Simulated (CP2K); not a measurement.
**AlBH2OF2 (SMILES O[B](F)[AlH][F]) at PBE0/TZV2P-MOLOPT-PBE0-GTH (core potential)**

What is the energy change on altering one bond length of AlBH2OF2 at PBE0/TZV2P-MOLOPT-PBE0-GTH (core potential)? 

The results are computed with CP2K 2026.2.

## 1. The molecule

The species is AlBH2OF2 (7 atoms), meant as a singlet with charge 0. As SMILES, `O[B](F)[AlH][F]`. The coordinates come from a PBE0-D4/def2-TZVP relaxation. This is one conformer, not always the lowest.

Bond lengths: O1–B2 1.351 Å, B2–F3 1.331 Å, B2–Al4 2.153 Å, Al4–F5 1.661 Å, O1–H6 0.961 Å, Al4–H7 1.580 Å. Angles: O1–B2–F3 115.5°, O1–B2–Al4 122.4°, F3–B2–Al4 122.1°, B2–Al4–F5 111.0°, B2–O1–H6 113.4°, B2–Al4–H7 132.2°, F5–Al4–H7 116.8°.

## 2. A single-point energy at PBE0/TZV2P-MOLOPT-PBE0-GTH (core potential)

molecule.inp reads:

```
&GLOBAL
  PROJECT molecule
  RUN_TYPE ENERGY
  PRINT_LEVEL MEDIUM
&END GLOBAL
&FORCE_EVAL
  METHOD Quickstep
  &DFT
    BASIS_SET_FILE_NAME BASIS_MOLOPT_UZH
    BASIS_SET_FILE_NAME BASIS_ADMM_UZH
    POTENTIAL_FILE_NAME POTENTIAL_UZH
    CHARGE 0
    MULTIPLICITY 1
    ! Quickstep
    &QS
      METHOD GPW
      EPS_DEFAULT 1.0E-10
    &END QS
    ! real-space grids
    &MGRID
      CUTOFF 400
      REL_CUTOFF 50
      NGRIDS 4
    &END MGRID
    &POISSON
      PERIODIC NONE
      POISSON_SOLVER MULTIPOLE
    &END POISSON
    ! SCF settings
    &SCF
      SCF_GUESS ATOMIC
      EPS_SCF 1.0E-06
      MAX_SCF 100
      ADDED_MOS 3
      &DIAGONALIZATION
        ALGORITHM STANDARD
      &END DIAGONALIZATION
      &MIXING
        METHOD DIRECT_P_MIXING
        ALPHA 0.4
      &END MIXING
    &END SCF
    ! exchange and correlation
    &XC
      &XC_FUNCTIONAL
        &PBE
          SCALE_X 0.75
          SCALE_C 1.0
        &END PBE
      &END XC_FUNCTIONAL
      &HF
        FRACTION 0.25
        &SCREENING
          EPS_SCHWARZ 1.0E-09
          SCREEN_ON_INITIAL_P F
        &END SCREENING
        &INTERACTION_POTENTIAL
          POTENTIAL_TYPE COULOMB
        &END INTERACTION_POTENTIAL
        &MEMORY
          MAX_MEMORY 1050
        &END MEMORY
      &END HF
    &END XC
    &AUXILIARY_DENSITY_MATRIX_METHOD
      ADMM_TYPE ADMMS
      EXCH_CORRECTION_FUNC PBEX
    &END AUXILIARY_DENSITY_MATRIX_METHOD
    &PRINT
      &MOMENTS
        PERIODIC F
        REFERENCE COM
        MAX_MOMENT 1
      &END MOMENTS
      &MO ON
        ENERGIES T
        OCCUPATION_NUMBERS T
        NDIGITS 6
        &EACH
          QS_SCF 0
        &END EACH
        ADD_LAST NUMERIC
      &END MO
      &HIRSHFELD OFF
      &END HIRSHFELD
    &END PRINT
  &END DFT
  &SUBSYS
    &CELL
      ABC [angstrom] 9.3 10.5 11.5
      PERIODIC NONE
    &END CELL
    &COORD
      O      0.462300    -0.166500     1.769000
      B      0.511800    -0.675600     0.519100
      F      1.170800    -1.824800     0.394500
      Al    -0.411500     0.301600    -1.162100
      F     -1.152700     1.713100    -0.697800
      H     -0.019900     0.662300     1.825000
      H     -0.499600    -0.078200    -2.693300
    &END COORD
    &TOPOLOGY
      &CENTER_COORDINATES
      &END CENTER_COORDINATES
    &END TOPOLOGY
    &KIND O
      BASIS_SET ORB TZV2P-MOLOPT-PBE0-GTH-q6
      BASIS_SET AUX_FIT admm-tzp-q6
      POTENTIAL GTH-PBE0-q6
    &END KIND
    &KIND B
      BASIS_SET ORB TZV2P-MOLOPT-PBE0-GTH-q3
      BASIS_SET AUX_FIT admm-tzp-q3
      POTENTIAL GTH-PBE0-q3
    &END KIND
    &KIND F
      BASIS_SET ORB TZV2P-MOLOPT-PBE0-GTH-q7
      BASIS_SET AUX_FIT admm-tzp-q7
      POTENTIAL GTH-PBE0-q7
    &END KIND
    &KIND Al
      BASIS_SET ORB TZV2P-MOLOPT-PBE0-GTH-q3
      BASIS_SET AUX_FIT admm-tzp-q3
      POTENTIAL GTH-PBE0-q3
    &END KIND
    &KIND H
      BASIS_SET ORB TZV2P-MOLOPT-PBE0-GTH-q1
      BASIS_SET AUX_FIT admm-tzp-q1
      POTENTIAL GTH-PBE0-q1
    &END KIND
  &END SUBSYS
&END FORCE_EVAL
```

On the command line:

```bash
OMP_NUM_THREADS=1 cp2k.psmp molecule.inp > molecule.out
```

What it wrote:

```text
CP2K| version string:                                       CP2K version 2026.2
[...]
 GLOBAL| Method name                                                        CP2K
[...]
 GLOBAL| Run type                                                         ENERGY
[...]
 DFT| Spin restricted Kohn-Sham (RKS) calculation                            RKS
 DFT| Multiplicity                                                             1
[...]
 DFT| Charge                                                                   0
[...]
 FUNCTIONAL| PBE:
 QS| Method:                                                                 GPW
[...]
 QS| Density cutoff [a.u.]:                                                200.0
[...]
 QS| Relative density cutoff [a.u.]:                                        25.0
[...]
                             - Atoms:                                          7
[...]
                             - Spherical basis functions:                    173
[...]
 Number of electrons:                                                         28
[...]
     1 P_Mix/Diag. 0.40E+00    4.4     1.30837724       -67.0716557935 -6.71E+01
[...]
    16 DIIS/Diag.  0.16E-05    2.6     0.00000031       -70.6092781375 -5.27E-12
  *** SCF run converged in    16 steps ***
[...]
  Overlap energy of the core charge distribution:               0.00000070443109
  Self energy of the core charge distribution:               -186.99823370891696
  Core Hamiltonian energy:                                     52.45454546565880
  Hartree energy:                                              79.29857439483821
  Exchange-correlation energy:                                -11.79742945875797
  Hartree-Fock Exchange energy:                                -3.56673553473561
  Total energy:                                               -70.60927813748242
[...]
                     Mulliken Population Analysis
 #  Atom  Element  Kind  Atomic population                           Net charge
       1     O        1          6.210802                             -0.210802
       2     B        2          2.424979                              0.575021
       3     F        3          7.329654                             -0.329654
       4     Al       4          2.623746                              0.376254
       5     F        3          7.493724                             -0.493724
       6     H        5          0.841811                              0.158189
       7     H        5          1.075283                             -0.075283
 # Total charge                             28.000000                  0.000000
[...]
  Dipole moment [Debye]
    X= -0.3696135E+00 Y=  0.5014872E+00 Z= -0.2807374E+00  Total=      0.6833133
 ENERGY| Total FORCE_EVAL ( QS ) energy [hartree]            -70.609278137482420
[...]
```

Run time: 44 s. Hardware: 1 thread of Arm Neoverse V2, shared host; peak memory 1.1 GiB.

## 3. The distorted shape, same level

job.inp reads:

```
&GLOBAL
  PROJECT_NAME job
  RUN_TYPE ENERGY
  PRINT_LEVEL MEDIUM
&END GLOBAL

&FORCE_EVAL
  METHOD QUICKSTEP
  &DFT
    BASIS_SET_FILE_NAME BASIS_MOLOPT_UZH
    BASIS_SET_FILE_NAME BASIS_ADMM_UZH
    POTENTIAL_FILE_NAME POTENTIAL_UZH
    &QS
      METHOD GPW
      EPS_DEFAULT 1.0E-10
    &END QS
    &MGRID
      CUTOFF 400
      REL_CUTOFF 50
      NGRIDS 4
    &END MGRID
    &POISSON
      PERIODIC NONE
      POISSON_SOLVER MULTIPOLE
    &END POISSON
    &SCF
      SCF_GUESS ATOMIC
      EPS_SCF 1.0E-06
      MAX_SCF 40
      &OT
        MINIMIZER CG
        PRECONDITIONER FULL_SINGLE_INVERSE
      &END OT
      &OUTER_SCF
        EPS_SCF 1.0E-06
        MAX_SCF 10
      &END OUTER_SCF
    &END SCF
    &XC
      &XC_FUNCTIONAL
        &PBE
          SCALE_X 0.75
          SCALE_C 1.0
        &END PBE
      &END XC_FUNCTIONAL
      &HF
        FRACTION 0.25
        &SCREENING
          EPS_SCHWARZ 1.0E-09
        &END SCREENING
        &MEMORY
          MAX_MEMORY 1050
        &END MEMORY
      &END HF
    &END XC
    &AUXILIARY_DENSITY_MATRIX_METHOD
      ADMM_TYPE ADMMS
      EXCH_CORRECTION_FUNC PBEX
    &END AUXILIARY_DENSITY_MATRIX_METHOD
    &PRINT
      &MOMENTS
        PERIODIC F
        REFERENCE COM
        MAX_MOMENT 1
      &END MOMENTS
      &MO_CUBES
        NLUMO 5
        NHOMO -1
        WRITE_CUBE F
      &END MO_CUBES
      &HIRSHFELD OFF
      &END HIRSHFELD
    &END PRINT
  &END DFT
  &SUBSYS
    &CELL
      ABC 9.3 10.5 12.7
      PERIODIC NONE
    &END CELL
    &COORD
      SCALED T
      O    0.54873656   0.48946190   0.72170299
      B    0.55405914   0.44097619   0.62328567
      F    0.62491935   0.33152857   0.61347465
      Al   0.45477957   0.53404286   0.49090772
      F    0.37508065   0.66847143   0.52746677
      H    0.49688710   0.56839524   0.72611244
      H    0.43772796   0.46893438   0.27388756
    &END COORD
    &KIND O
      BASIS_SET ORB TZV2P-MOLOPT-PBE0-GTH-q6
      BASIS_SET AUX_FIT admm-tzp-q6
      POTENTIAL GTH-PBE0-q6
    &END KIND
    &KIND B
      BASIS_SET ORB TZV2P-MOLOPT-PBE0-GTH-q3
      BASIS_SET AUX_FIT admm-tzp-q3
      POTENTIAL GTH-PBE0-q3
    &END KIND
    &KIND F
      BASIS_SET ORB TZV2P-MOLOPT-PBE0-GTH-q7
      BASIS_SET AUX_FIT admm-tzp-q7
      POTENTIAL GTH-PBE0-q7
    &END KIND
    &KIND Al
      BASIS_SET ORB TZV2P-MOLOPT-PBE0-GTH-q3
      BASIS_SET AUX_FIT admm-tzp-q3
      POTENTIAL GTH-PBE0-q3
    &END KIND
    &KIND H
      BASIS_SET ORB TZV2P-MOLOPT-PBE0-GTH-q1
      BASIS_SET AUX_FIT admm-tzp-q1
      POTENTIAL GTH-PBE0-q1
    &END KIND
  &END SUBSYS
&END FORCE_EVAL
```

On the command line:

```bash
OMP_NUM_THREADS=1 cp2k.psmp job.inp > job.out
```

What it wrote (excerpt; [...] marks lines left out):

```text
CP2K| version string:                                       CP2K version 2026.2
[...]
 GLOBAL| Method name                                                        CP2K
[...]
 GLOBAL| Run type                                                         ENERGY
[...]
 DFT| Spin restricted Kohn-Sham (RKS) calculation                            RKS
 DFT| Multiplicity                                                             1
[...]
 DFT| Charge                                                                   0
[...]
 FUNCTIONAL| PBE:
 QS| Method:                                                                 GPW
[...]
 QS| Density cutoff [a.u.]:                                                200.0
[...]
 QS| Relative density cutoff [a.u.]:                                        25.0
[...]
                             - Atoms:                                          7
[...]
                             - Spherical basis functions:                    173
[...]
 Number of electrons:                                                         28
[...]
     1 OT CG       0.80E-01    4.6     0.14468074       -67.0609356781 -6.71E+01
[...]
     4 OT CG       0.13E+00    2.6     0.00000087       -70.4993854775 -3.92E-10
  *** SCF run converged in     4 steps ***
[...]
  Overlap energy of the core charge distribution:               0.00000070146414
  Self energy of the core charge distribution:               -186.99823370891696
  Core Hamiltonian energy:                                     52.18744800034512
  Hartree energy:                                              79.52618841812208
  Exchange-correlation energy:                                -11.69275527805202
  Hartree-Fock Exchange energy:                                -3.52203361049549
  Total energy:                                               -70.49938547753315
[...]
                     Mulliken Population Analysis
 #  Atom  Element  Kind  Atomic population                           Net charge
       1     O        1          6.195386                             -0.195386
       2     B        2          2.426865                              0.573135
       3     F        3          7.314531                             -0.314531
[...]
  Dipole moment [Debye]
    X= -0.7000645E-01 Y=  0.8419817E+00 Z=  0.2136340E+01  Total=      2.2973428
[...]
 HOMO - LUMO gap [eV] :    4.089520
 ENERGY| Total FORCE_EVAL ( QS ) energy [hartree]            -70.499385477533153
[...]
```

It took 3.2 min on 1 thread of Arm Neoverse V2, shared host; peak memory 1.2 GiB.

## 4. Summary of results

At PBE0/TZV2P-MOLOPT-PBE0-GTH (core potential):

```
                                                          quantity         value
                                         first shape: total energy  -70.60928 Eh
                                        first shape: dipole moment        0.68 D
                                          first shape: HOMO energy      -7.98 eV
                                          first shape: LUMO energy      -2.10 eV
                                        first shape: HOMO–LUMO gap       5.88 eV
                                     distorted shape: total energy  -70.49939 Eh
                                    distorted shape: dipole moment        2.30 D
                                      distorted shape: HOMO energy      -6.70 eV
                                      distorted shape: LUMO energy      -2.61 eV
                                    distorted shape: HOMO–LUMO gap       4.09 eV
energy change with the Al4–H7 bond stretched from 1.580 to 2.844 Å      2.990 eV
```

In words: With the Al4–H7 bond stretched from 1.580 to 2.844 Å the energy rises by 2.99 eV (289 kJ/mol).
